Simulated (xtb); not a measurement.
**doublet C2H5BN2Si+ at 3 levels**

We compute a comparison of 3 runs (GFN2-xTB, GFN0-xTB, GFN1-xTB) of doublet C2H5BN2Si+. 

Program for the calculation: xtb 6.7.1.

16 further runs of the same task are left out: 16 set aside as unsound or not needed.

## (1) Starting point

C2H5BN2Si+ has 11 atoms, charge +1, and is taken as a doublet. SMILES of the parent species: `N#C[BH2-][N+]#C[SiH3]`. Geometry: relaxed at GFN2-xTB. That shape belongs to the parent species and isn't relaxed for this state.

Bond lengths: N1–C2 1.147 Å, C2–B3 1.559 Å, B3–N4 1.454 Å, N4–C5 1.153 Å, C5–Si6 1.864 Å, B3–H7 1.192 Å, B3–H8 1.192 Å, Si6–H9 1.461 Å, Si6–H10 1.460 Å, Si6–H11 1.459 Å. Some angles: N1–C2–B3 179.2°, C2–B3–N4 105.3°, B3–N4–C5 177.0°, N4–C5–Si6 179.6°, C2–B3–H7 111.0°, C2–B3–H8 111.1°, N4–B3–H7 107.6°, N4–B3–H8 107.7°, C5–Si6–H9 105.5°, C5–Si6–H10 105.5°.

## (2) Energy and forces at GFN2-xTB (run 1)

File start.xyz:

```xyz
11

N      1.16819000    -3.14882000     0.95747000
C      0.85073000    -2.47024000     0.08933000
B      0.42725000    -1.56317000    -1.10565000
N      0.05067000    -0.29206000    -0.50733000
C     -0.23920000     0.69145000     0.02060000
Si    -0.69497000     2.28239000     0.87742000
H      1.34762000    -1.36037000    -1.83496000
H     -0.53340000    -2.00181000    -1.65766000
H     -2.02597000     2.62582000     0.38279000
H      0.32182000     3.24911000     0.47172000
H     -0.67273000     1.98769000     2.30627000
```

The run is started by

```bash
$ xtb -c 1 -u 1 --grad --json -- start.xyz > xtb.out 2> xtb.err
```

What it wrote:

```text
* xtb version 6.7.1
[...]
          :  # basis functions                  35          :
[...]
          :  # electrons                        29          :
[...]
          :  Hamiltonian                  GFN2-xTB          :
[...]
          :  net charge                          1          :
          :  unpaired electrons                  1          :
[...]
   *** convergence criteria satisfied after 23 iterations ***
[...]
         ::                     SUMMARY                     ::
         :::::::::::::::::::::::::::::::::::::::::::::::::::::
         :: total energy             -15.075853848988 Eh    ::
         :: gradient norm              0.036365922399 Eh/a0 ::
         :: HOMO-LUMO gap              3.569692447192 eV    ::
         ::.................................................::
         :: SCC energy               -15.363442524247 Eh    ::
         :: -> isotropic ES            0.121242914193 Eh    ::
         :: -> anisotropic ES         -0.013981307698 Eh    ::
         :: -> anisotropic XC          0.032705064442 Eh    ::
         :: -> dispersion             -0.005353642885 Eh    ::
         :: repulsion energy           0.287588675260 Eh    ::
         :: add. restraining           0.000000000000 Eh    ::
         :: total charge               1.000000000000 e     ::
         :::::::::::::::::::::::::::::::::::::::::::::::::::::
[...]
        15        1.4637           -0.5987644             -16.2932 (HOMO)
        16                         -0.4675806             -12.7235 (LUMO)
[...]
     #   Z          covCN         q      C6AA      α(0)
     1   7 N        0.911    -0.028    21.797     6.753
     2   6 C        1.818     0.089    28.943     8.693
     3   5 B        3.602     0.144    19.622     7.262
     4   7 N        1.757     0.044    21.112     6.802
     5   6 C        1.791     0.012    30.902     8.985
     6  14 Si       3.638     0.494    97.777    18.965
     7   1 H        0.931     0.105     1.741     2.063
     8   1 H        0.931     0.105     1.736     2.060
     9   1 H        0.919     0.013     2.851     2.641
    10   1 H        0.919     0.014     2.834     2.633
    11   1 H        0.919     0.009     2.909     2.667
[...]
          | TOTAL ENERGY              -15.075853848988 Eh   |
          | GRADIENT NORM               0.036365922399 Eh/α |
          | HOMO-LUMO GAP               3.569692447192 eV   |
           -------------------------------------------------
[...]
```

Standard error:

```text
normal termination of xtb
```

Wall time 0.046 s (1 thread of Intel Xeon Platinum 8259CL at 2.50GHz (Skylake/Cascade Lake), shared host).

## (3) Energy and forces at GFN0-xTB (run 2)

File struc.xyz:

```xyz
11

N      1.16819    -3.14882     0.95747
C      0.85073    -2.47024     0.08933
B      0.42725    -1.56317    -1.10565
N      0.05067    -0.29206    -0.50733
C     -0.23920     0.69145     0.02060
Si    -0.69497     2.28239     0.87742
H      1.34762    -1.36037    -1.83496
H     -0.53340    -2.00181    -1.65766
H     -2.02597     2.62582     0.38279
H      0.32182     3.24911     0.47172
H     -0.67273     1.98769     2.30627
```

The run is started by

```bash
$ xtb --gfn 0 --json --chrg 1 --uhf 1 --grad --parallel 1 -- struc.xyz | tee struc.out
```

What it wrote:

```text
* xtb version 6.7.1
[...]
          :  # basis functions                  40          :
[...]
          :  # electrons                        29          :
[...]
 Zeroth order Hamiltonian       ...        0 min,  0.000 sec ( 12.949%)
[...]
         ::                     SUMMARY                     ::
         :::::::::::::::::::::::::::::::::::::::::::::::::::::
         :: total energy             -14.251246087307 Eh    ::
         :: gradient norm              0.055886154496 Eh/a0 ::
         :: HOMO-LUMO gap              4.488441149469 eV    ::
         ::.................................................::
         :: H0 energy                -15.769858624910 Eh    ::
         :: repulsion energy           0.286729029440 Eh    ::
         :: electrostat energy         1.278554048394 Eh    ::
         :: -> Gsolv                   0.000000000000 Eh    ::
         ::    -> Gsasa                0.000000000000 Eh    ::
         ::    -> Gshift               0.000000000000 Eh    ::
         :: dispersion energy         -0.002554327078 Eh    ::
         :: short-range corr.         -0.044116213153 Eh    ::
         :: add. restraining           0.000000000000 Eh    ::
         :: total charge               1.000000000000 e     ::
         :::::::::::::::::::::::::::::::::::::::::::::::::::::
[...]
        15        1.0010           -0.4503483             -12.2546 (HOMO)
        16                         -0.2854012              -7.7662 (LUMO)
[...]
     #   Z          covCN         q      C6AA      α(0)
     1   7 N        0.911    -0.426    30.558     8.002
     2   6 C        1.818     0.584    19.932     7.205
     3   5 B        3.602    -0.123    38.655    10.020
     4   7 N        1.757    -0.457    32.760     8.503
     5   6 C        1.791     0.210    26.717     8.344
     6  14 Si       3.638     0.485   138.259    21.765
     7   1 H        0.931     0.265     0.821     1.417
     8   1 H        0.931     0.265     0.822     1.417
     9   1 H        0.919     0.065     2.143     2.290
    10   1 H        0.919     0.065     2.141     2.288
    11   1 H        0.919     0.067     2.118     2.276
[...]
          | TOTAL ENERGY              -14.251246087307 Eh   |
          | GRADIENT NORM               0.055886154496 Eh/α |
          | HOMO-LUMO GAP               4.488441149469 eV   |
           -------------------------------------------------
[...]
```

Standard error:

```text
normal termination of xtb
```

Run time: 0.034 s. Hardware: 1 thread of Intel Xeon Platinum 8259CL at 2.50GHz (Skylake/Cascade Lake), shared host.

## (4) Energy and forces at GFN1-xTB (run 3)

File .CHRG:

```
1
```

File .UHF:

```
1
```

File struc.xyz:

```xyz
11
start
N      1.168190    -3.148820     0.957470
C      0.850730    -2.470240     0.089330
B      0.427250    -1.563170    -1.105650
N      0.050670    -0.292060    -0.507330
C     -0.239200     0.691450     0.020600
Si    -0.694970     2.282390     0.877420
H      1.347620    -1.360370    -1.834960
H     -0.533400    -2.001810    -1.657660
H     -2.025970     2.625820     0.382790
H      0.321820     3.249110     0.471720
H     -0.672730     1.987690     2.306270
```

The run is started by

```bash
$ xtb struc.xyz --json --grad --gfn 1 -P 1 | tee out.txt
```

What it wrote:

```text
* xtb version 6.7.1
[...]
          :  # basis functions                  40          :
[...]
          :  # electrons                        29          :
[...]
          :  Hamiltonian                  GFN1-xTB          :
[...]
          :  net charge                          1          :
          :  unpaired electrons                  1          :
[...]
   *** convergence criteria satisfied after 17 iterations ***
[...]
         ::                     SUMMARY                     ::
         :::::::::::::::::::::::::::::::::::::::::::::::::::::
         :: total energy             -15.941049240579 Eh    ::
         :: gradient norm              0.045441087948 Eh/a0 ::
         :: HOMO-LUMO gap              3.654172408700 eV    ::
         ::.................................................::
         :: SCC energy               -16.226248443518 Eh    ::
         :: -> electrostatic           0.109834374756 Eh    ::
         :: repulsion energy           0.289017643932 Eh    ::
         :: dispersion energy         -0.003818440993 Eh    ::
         :: halogen bond corr.         0.000000000000 Eh    ::
         :: add. restraining           0.000000000000 Eh    ::
         :: total charge               1.000000000000 e     ::
         :::::::::::::::::::::::::::::::::::::::::::::::::::::
[...]
        15        1.2500           -0.6425788             -17.4855 (HOMO)
        16                         -0.5082905             -13.8313 (LUMO)
[...]
     #   Z sym  total        # sym  WBO       # sym  WBO       # sym  WBO
 ---------------------------------------------------------------------------
     1   7 N    2.885 --     2 C    2.752
     2   6 C    3.809 --     1 N    2.752     3 B    0.936
     3   5 B    3.376 --     2 C    0.936     4 N    0.844     7 H    0.733
                             8 H    0.733
     4   7 N    3.582 --     5 C    2.546     3 B    0.844
     5   6 C    3.698 --     4 N    2.546     6 Si   0.920
     6  14 Si   3.691 --     5 C    0.920    11 H    0.885     9 H    0.865
                            10 H    0.858
     7   1 H    0.886 --     3 B    0.733
     8   1 H    0.884 --     3 B    0.733
     9   1 H    0.955 --     6 Si   0.865
    10   1 H    0.952 --     6 Si   0.858
    11   1 H    0.964 --     6 Si   0.885
[...]
          | TOTAL ENERGY              -15.941049240579 Eh   |
          | GRADIENT NORM               0.045441087948 Eh/α |
          | HOMO-LUMO GAP               3.654172408700 eV   |
           -------------------------------------------------
[...]
```

Standard error:

```text
normal termination of xtb
```

Wall time 0.042 s (1 thread of Intel Xeon Platinum 8259CL at 2.50GHz (Skylake/Cascade Lake), shared host).

## (5) Overview of the runs

| run | level | energy (Eh) | HOMO energy (eV) | LUMO energy (eV) | dispersion energy (kJ/mol) | wall time |
| --- | --- | --- | --- | --- | --- | --- |
| 1 | GFN2-xTB | -15.075854 | -16.29 | -12.72 | -14.06 | 0.046 s |
| 2 | GFN0-xTB | -14.251246 | -12.25 | -7.77 | -6.71 | 0.034 s |
| 3 | GFN1-xTB | -15.941049 | -17.49 | -13.83 | -10.03 | 0.042 s |

## (6) Results

```
                          quantity          value
               run 3: total energy   -15.94105 Eh
run 3: HOMO energy (partly filled)      -17.49 eV
                run 3: LUMO energy      -13.83 eV
          run 3: dispersion energy  -10.03 kJ/mol
   run 3: largest force on an atom     1.159 eV/Å
```

What this shows: Force-field and semi-empirical energies have zeros of their own, so their totals don't compare. All runs together took 0.12 s, the longest 0.046 s.
